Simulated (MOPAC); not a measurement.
# SnH3S3Cl (SMILES [SH][Sn]([SH])([SH])[Cl]) at PM6 (COSMO benzene)

Wanted: a structure relaxation of SnH3S3Cl. 

Program for the calculation: MOPAC 23.2.5.

6 further runs of the same task are left out: 4 that didn't finish, 2 set aside as unsound or not needed.

## Step 1: The molecule

SnH3S3Cl: 8 atoms, total charge 0, spin state singlet. As SMILES, `[SH][Sn]([SH])([SH])[Cl]`. All atoms were displaced at random from a relaxed shape. The run starts from this shape.

Bond lengths: S1–Sn2 2.334 Å, Sn2–S3 2.497 Å, Sn2–S4 2.257 Å, Sn2–Cl5 2.249 Å, S1–H6 1.392 Å, S3–H7 1.463 Å, S4–H8 1.297 Å. Angles: S1–Sn2–S3 103.6°, S1–Sn2–S4 111.5°, S1–Sn2–Cl5 110.4°, S3–Sn2–S4 100.4°, S3–Sn2–Cl5 105.8°, S4–Sn2–Cl5 122.6°, Sn2–S1–H6 88.0°, Sn2–S3–H7 94.4°, Sn2–S4–H8 100.1°.

## Step 2: A structure relaxation at PM6 (COSMO benzene)

File mol.xyz:

```xyz
8
PM6 optimise
S     -1.396365     1.541755     1.123124
Sn     0.112898     0.345599    -0.196062
S      1.820305    -0.454724     1.440959
S     -0.758222    -1.624188    -0.872319
Cl     1.203695     1.732110    -1.591084
H     -2.214781     1.650295     0.002827
H      2.627797    -1.144114     0.434501
H     -1.180163    -2.087414     0.263708
```

File input.mop:

```
PM6 EPS=2.27 CYCLES=200 AUX(PRECISION=6) T=10M THREADS=1
PM6 optimise

S  -1.39637 1  1.54175 1  1.12312 1
Sn  0.11290 1  0.34560 1 -0.19606 1
S   1.82031 1 -0.45472 1  1.44096 1
S  -0.75822 1 -1.62419 1 -0.87232 1
Cl  1.20369 1  1.73211 1 -1.59108 1
H  -2.21478 1  1.65030 1  0.00283 1
H   2.62780 1 -1.14411 1  0.43450 1
H  -1.18016 1 -2.08741 1  0.26371 1
```

Started as:

```console
$ obabel mol.xyz -omop -xk "PM6 EPS=2.27 CYCLES=200 AUX(PRECISION=6) T=10M THREADS=1" -O input.mop
$ mopac input.mop
```

input.out:

```text
MOPAC v23.2.5
PM6 CALCULATION RESULTS
[...]
           Empirical Formula: H3 S3 Sn Cl  =     8 atoms
      MOLECULAR POINT GROUP   :   C1
[...]
 CYCLE:     1 TIME:   0.027 TIME LEFT: 10.00M  GRAD.:   153.008 HEAT: -49.37877
[...]
 CYCLE:    19 TIME:   0.012 TIME LEFT:  9.99M  GRAD.:     0.771 HEAT: -67.47080
[...]
     SCF FIELD WAS ACHIEVED
[...]
          FINAL HEAT OF FORMATION =        -67.47084 KCAL/MOL =    -282.29800 KJ/MOL
          VAN DER WAALS AREA      =        174.45 SQUARE ANGSTROMS
          DIELECTRIC ENERGY       =         -0.44942 EV
          COSMO AREA              =        174.45 SQUARE ANGSTROMS
          COSMO VOLUME            =        179.10 CUBIC ANGSTROMS
          GRADIENT NORM           =          0.77094          =       0.27257 PER ATOM
          IONIZATION POTENTIAL    =         10.014527 EV
          HOMO LUMO ENERGIES (EV) =        -10.015 -2.362
          NO. OF FILLED LEVELS    =         16
          MOLECULAR WEIGHT        =        253.3467         POINT GROUP:  C1
[...]
                             CARTESIAN COORDINATES
   1    S       -1.434699526     1.614257143     1.178936935
   2   Sn        0.182444983     0.302880824    -0.046941460
   3    S        1.903722150    -0.337237715     1.523021031
   4    S       -0.826805891    -1.597505148    -1.152803040
   5   Cl        1.130317490     1.611947254    -1.749860536
   6    H       -2.337909285     1.774010128     0.171971281
   7    H        2.619815598    -1.143429485     0.690179034
   8    H       -1.236009825    -2.257581638    -0.033315345
           Empirical Formula: H3 S3 Sn Cl  =     8 atoms
      MOLECULAR POINT GROUP   :   C1
[...]
              NET ATOMIC CHARGES AND DIPOLE CONTRIBUTIONS
  ATOM NO.   TYPE          CHARGE      No. of ELECS.   s-Pop       p-Pop       d-Pop
    1          S          -0.613363        6.6134     1.93983     4.54388     0.12964
    2         Sn           1.499522        2.5005     1.13411     1.36636
    3          S          -0.614051        6.6141     1.93989     4.54450     0.12966
    4          S          -0.620254        6.6203     1.94027     4.55077     0.12921
    5         Cl          -0.442727        7.4427     1.99701     5.44378     0.00193
    6          H           0.263690        0.7363     0.73631
    7          H           0.264087        0.7359     0.73591
    8          H           0.263096        0.7369     0.73690
 DIPOLE           X         Y         Z       TOTAL
 POINT-CHG.    -1.214    -2.305    -0.097     2.607
 HYBRID         0.081     0.292     0.523     0.604
 SUM           -1.133    -2.013     0.426     2.349
[...]
 * JOB ENDED NORMALLY *
[...]
```

Wall time 0.36 s (1 thread of Arm Neoverse N1, shared host).

Step by step:

| step | energy from the first frame kept (eV) | largest force (eV/Å) |
| --- | --- | --- |
| 0 | 0.0000 | 3.8351 |
| 1 | -0.5124 | 1.5797 |
| 2 | -0.5802 | 1.5991 |
| 3 | -0.6425 | 1.2292 |
| 4 | -0.6758 | 0.6463 |
| 5 | -0.6924 | 0.3995 |
| 6 | -0.7123 | 0.3634 |
| 7 | -0.7277 | 0.1985 |
| 8 | -0.7497 | 0.1648 |
| 9 | -0.7580 | 0.1926 |
| 10 | -0.7648 | 0.2004 |
| 11 | -0.7736 | 0.1249 |
| 12 | -0.7769 | 0.0938 |
| 13 | -0.7816 | 0.0844 |
| 14 | -0.7821 | 0.0684 |
| 15 | -0.7829 | 0.0556 |
| 16 | -0.7831 | 0.0500 |
| 17 | -0.7838 | 0.0498 |
| 18 | -0.7845 | 0.0175 |

After the run. Bond lengths: S1–Sn2 2.416 Å, Sn2–S3 2.416 Å, Sn2–S4 2.419 Å, Sn2–Cl5 2.348 Å, S1–H6 1.362 Å, S3–H7 1.362 Å, S4–H8 1.362 Å. Angles: S1–Sn2–S3 106.9°, S1–Sn2–S4 112.3°, S1–Sn2–Cl5 109.6°, S3–Sn2–S4 112.7°, S3–Sn2–Cl5 109.4°, S4–Sn2–Cl5 106.0°, Sn2–S1–H6 97.6°, Sn2–S3–H7 97.7°, Sn2–S4–H8 97.5°.

## Step 3: Outcome

At PM6 (COSMO benzene):

| quantity | value |
| --- | --- |
| dipole moment | 2.35 D |
| HOMO energy | -10.02 eV |
| LUMO energy | -2.36 eV |
| HOMO–LUMO gap | 7.65 eV |
| heat of formation | -67.5 kcal/mol |

What this shows: At the final geometry: Bond lengths: S1–Sn2 2.416 Å, Sn2–S3 2.416 Å, Sn2–S4 2.419 Å, Sn2–Cl5 2.348 Å, S1–H6 1.362 Å, S3–H7 1.362 Å, S4–H8 1.362 Å. Angles: S1–Sn2–S3 106.9°, S1–Sn2–S4 112.3°, S1–Sn2–Cl5 109.6°, S3–Sn2–S4 112.7°, S3–Sn2–Cl5 109.4°, S4–Sn2–Cl5 106.0°, Sn2–S1–H6 97.6°, Sn2–S3–H7 97.7°, Sn2–S4–H8 97.5°. The optimisation took 18 steps and changed the energy by -0.785 eV.
